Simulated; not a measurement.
# YbNi2B2C (I4/mmm): from the first guess to the electronic structure, part 3 of 4

What volume does YbNi2B2C (I4/mmm) take, and is it a metal or an insulator at this level? The pressure is brought towards zero step by step, and the electronic structure follows.

DFT PBE+U (U_eff = 6 eV on Yb 4f), scalar-relativistic, plane waves, PAW. The steps go on from the part before.

## Step 7: Stepping to 10.909 Å³/atom, shape and atoms relaxed

Input file input.yaml:

```yaml
crystal:
  lattice:
    - [-1.7893804102, 1.7893804102, 5.1105913704]
    - [1.7893804102, -1.7893804102, 5.1105913704]
    - [1.7893804102, 1.7893804102, -5.1105913704]
  atoms:
    - { symbol: Yb, position: [0.5, 0.5, 0.0] }
    - { symbol: Ni, position: [0.75, 0.25, 0.5], spin: 0.05 }
    - { symbol: Ni, position: [0.25, 0.75, 0.5], spin: 0.05 }
    - { symbol: B, position: [0.1444740736, 0.1444740736, 0.0] }
    - { symbol: B, position: [0.8555259264, 0.8555259264, 0.0] }
    - { symbol: C, position: [0.0, 0.0, 0.0] }
basis:
  ecutwfc: 420
  ecutrho_ratio: 4
kpoints:
  mp_grid: { grid: [16, 16, 16] }
hamiltonian:
  xc: pbe
  hubbard:
    sites:
      - { species: Yb, l: f, u_eff: 6.0, starting_ns: start.occupation_matrices }
    ns_hold: { iters: 6 }
scf:
  occupations: { method: gaussian, width: 0.05 }
  lower_state_search: "off"
output:
  forces: true
  stress: true
  eigenvalues: true
  populations: true
magnetization:
  spin_polarized: true
relax:
  f_tol: 0.01
  max_steps: 40
  cell: { stress_tol: 0.1, fix: [volume] }
```

start.occupation_matrices holds the open shells' occupation matrices from the neighbouring geometry.

Started as:

```console
dft run input.yaml --threads 4 --pin off --max-ram 10240MiB --backend cpu --events-out ev --progress --plain --runs-dir out
```

Standard output, cut to the lines that bear on the results:

```text
Warning: RAYON_NUM_THREADS=4 ignored (pool sized by the plan → 4); use --threads N
[...]
Yb: projections on atomic orbitals take those of the free atom [Kr 4d10] 4f14 5s2 5p6 5d0 6s2, of charge +0.00 (hamiltonian.pseudopotentials.projection_atoms); the dataset's partial waves leave at most 1.5e-4 of an orbital's norm unspanned inside its sphere
Ni: projections on atomic orbitals take those of the free atom [Ne] 3s2 3p6 3d8 4s2, of charge +0.00 (hamiltonian.pseudopotentials.projection_atoms); the dataset's partial waves leave at most 1.6e-6 of an orbital's norm unspanned inside its sphere
[...]
WARN: the starting moments were not kept: the SCF closed with an absolute magnetisation of 3.4e-6 μB, where they sum to 0.1 μB in size (2 sites). That is at most 0.1 of that sum. Measured as dr2_m measures the in/out step, that magnetisation stands 6.9e-12 eV from none, at or under the [...]
    - { symbol: Ni, position: [0.24999999999999997, 0.7500000000000001, 0.5000000000000001] }
    - { symbol: B, position: [0.14463308177819598, 0.14463308177819598, 1.0402185099779404e-35] }
    - { symbol: B, position: [0.855366918221804, 0.855366918221804, 1.0106474314253526e-35] }
    - { symbol: C, position: [7.27000478766054e-37, -3.337194968793574e-36, -2.6101944900275198e-36] }
--- Löwdin populations: 6 sites ---
  site symbol       q [e]    m [muB]
     0     Yb     23.8584    -0.0000
     1     Ni     17.2857    -0.0000
     2     Ni     17.2857    -0.0000
     3      B      3.5010     0.0000
     4      B      3.5010     0.0000
     5      C      4.3104     0.0000
  spilling = 0.003684 (of n_electrons = 70.000000)
```

Run time: 2.7 min. Hardware: 4 threads of Arm Neoverse V2, shared host; peak memory 2.2 GiB.

The steps of the relaxation:

```tsv
step	energy from step 1 (meV/atom)	largest force component (eV/Å)	pressure (GPa)	volume (Å³/atom)
1	0.0	0.037	0.49	10.909
2	0.0	0.021	0.47	10.909
3	0.0	0.000	0.45	10.909
4	0.0	0.000	0.45	10.909
```

Step 1 is the start. Step 4 repeats the geometry before it on a plane-wave basis chosen anew for the final cell, which leaves the energy as it was. The run keeps the 16 symmetry operations that it found, so it can't reach a distortion that breaks them.

This gives: volume 10.909 Å³/atom, pressure 0.45 GPa, a metal on this mesh, no moment left.

## Step 8: Volume 10.939 Å³/atom, shape and atoms relaxed

input.yaml, as its differences from that of step 7:

```diff
@@ -2,5 +2,5 @@
   lattice:
-    - [-1.7893804102, 1.7893804102, 5.1105913704]
-    - [1.7893804102, -1.7893804102, 5.1105913704]
-    - [1.7893804102, 1.7893804102, -5.1105913704]
+    - [-1.791386513, 1.791386513, 5.1132992685]
+    - [1.791386513, -1.791386513, 5.1132992685]
+    - [1.791386513, 1.791386513, -5.1132992685]
   atoms:
@@ -9,4 +9,4 @@
     - { symbol: Ni, position: [0.25, 0.75, 0.5], spin: 0.05 }
-    - { symbol: B, position: [0.1444740736, 0.1444740736, 0.0] }
-    - { symbol: B, position: [0.8555259264, 0.8555259264, 0.0] }
+    - { symbol: B, position: [0.1446330818, 0.1446330818, 0.0] }
+    - { symbol: B, position: [0.8553669182, 0.8553669182, 0.0] }
     - { symbol: C, position: [0.0, 0.0, 0.0] }
```

The open shells start from the occupation matrices of the run at the neighbouring geometry (file start.occupation_matrices).

Started as:

```console
dft run input.yaml --threads 4 --pin off --max-ram 10240MiB --backend cpu --events-out ev --progress --plain --runs-dir out
```

Standard output, cut to the lines that bear on the results:

```text
Warning: RAYON_NUM_THREADS=4 ignored (pool sized by the plan → 4); use --threads N
[...]
Yb: projections on atomic orbitals take those of the free atom [Kr 4d10] 4f14 5s2 5p6 5d0 6s2, of charge +0.00 (hamiltonian.pseudopotentials.projection_atoms); the dataset's partial waves leave at most 1.5e-4 of an orbital's norm unspanned inside its sphere
Ni: projections on atomic orbitals take those of the free atom [Ne] 3s2 3p6 3d8 4s2, of charge +0.00 (hamiltonian.pseudopotentials.projection_atoms); the dataset's partial waves leave at most 1.6e-6 of an orbital's norm unspanned inside its sphere
[...]
WARN: the starting moments were not kept: the SCF closed with an absolute magnetisation of 2.4e-6 μB, where they sum to 0.1 μB in size (2 sites). That is at most 0.1 of that sum. Measured as dr2_m measures the in/out step, that magnetisation stands 3.5e-12 eV from none, at or under the [...]
    - { symbol: Ni, position: [0.25000000000000006, 0.75, 0.5] }
    - { symbol: B, position: [0.1445936459525759, 0.1445936459525759, -1.147639043127327e-37] }
    - { symbol: B, position: [0.8554063540474245, 0.8554063540474245, -7.985477163129447e-36] }
    - { symbol: C, position: [-4.339619572338525e-36, 2.5372775725366374e-36, -1.8023419998018878e-36] }
--- Löwdin populations: 6 sites ---
  site symbol       q [e]    m [muB]
     0     Yb     23.8564    -0.0000
     1     Ni     17.2862    -0.0000
     2     Ni     17.2862    -0.0000
     3      B      3.5011     0.0000
     4      B      3.5011     0.0000
     5      C      4.3110    -0.0000
  spilling = 0.003687 (of n_electrons = 70.000000)
```

Run time: 2.8 min. Hardware: 4 threads of Arm Neoverse V2, shared host; peak memory 2.2 GiB.

Relaxation path:

```tsv
step	energy from step 1 (meV/atom)	largest force component (eV/Å)	pressure (GPa)	volume (Å³/atom)
1	0.0	0.021	-0.03	10.939
2	0.0	0.011	-0.01	10.939
3	0.0	0.001	0.00	10.939
4	0.0	0.001	0.00	10.939
```

Step 1 is the start. Step 4 repeats the geometry before it on a plane-wave basis chosen anew for the final cell, which leaves the energy as it was.

This gives: volume 10.939 Å³/atom, pressure 0.00 GPa, no gap, no moment left.

## Step 9: The volume search in one table

```tsv
step	level	mesh	relaxed	volume (Å³/atom)	pressure (GPa)
2	PBE+U	6×6×6	nothing	10.784	1.09
3	PBE+U	8×8×8	nothing	10.784	1.04
4	PBE+U	8×8×8	shape, atoms	10.784	2.35
5	PBE+U	8×8×8	shape, atoms	10.953	-0.22
6	PBE+U	16×16×16	shape, atoms	10.953	-0.20
7	PBE+U	16×16×16	shape, atoms	10.909	0.45
8	PBE+U	16×16×16	shape, atoms	10.939	0.00
```

The cell before and after:

| cell as typed | before | after | change |
| --- | --- | --- | --- |
| a (Å) | 5.865 | 5.706 | -2.7 % |
| b (Å) | 5.865 | 5.706 | -2.7 % |
| c (Å) | 5.865 | 5.706 | -2.7 % |
| α (°) | 145.41 | 143.40 | -2.01° |
| β (°) | 145.41 | 143.40 | -2.01° |
| γ (°) | 49.72 | 52.73 | +3.01° |
| volume (Å³/atom) | 10.784 | 10.939 | +1.4 % |
| shortest distance (Å) | 1.517 | 1.478 | -2.5 % |
| space group | I4/mmm | I4/mmm | same |

[end of part 3 of 4]
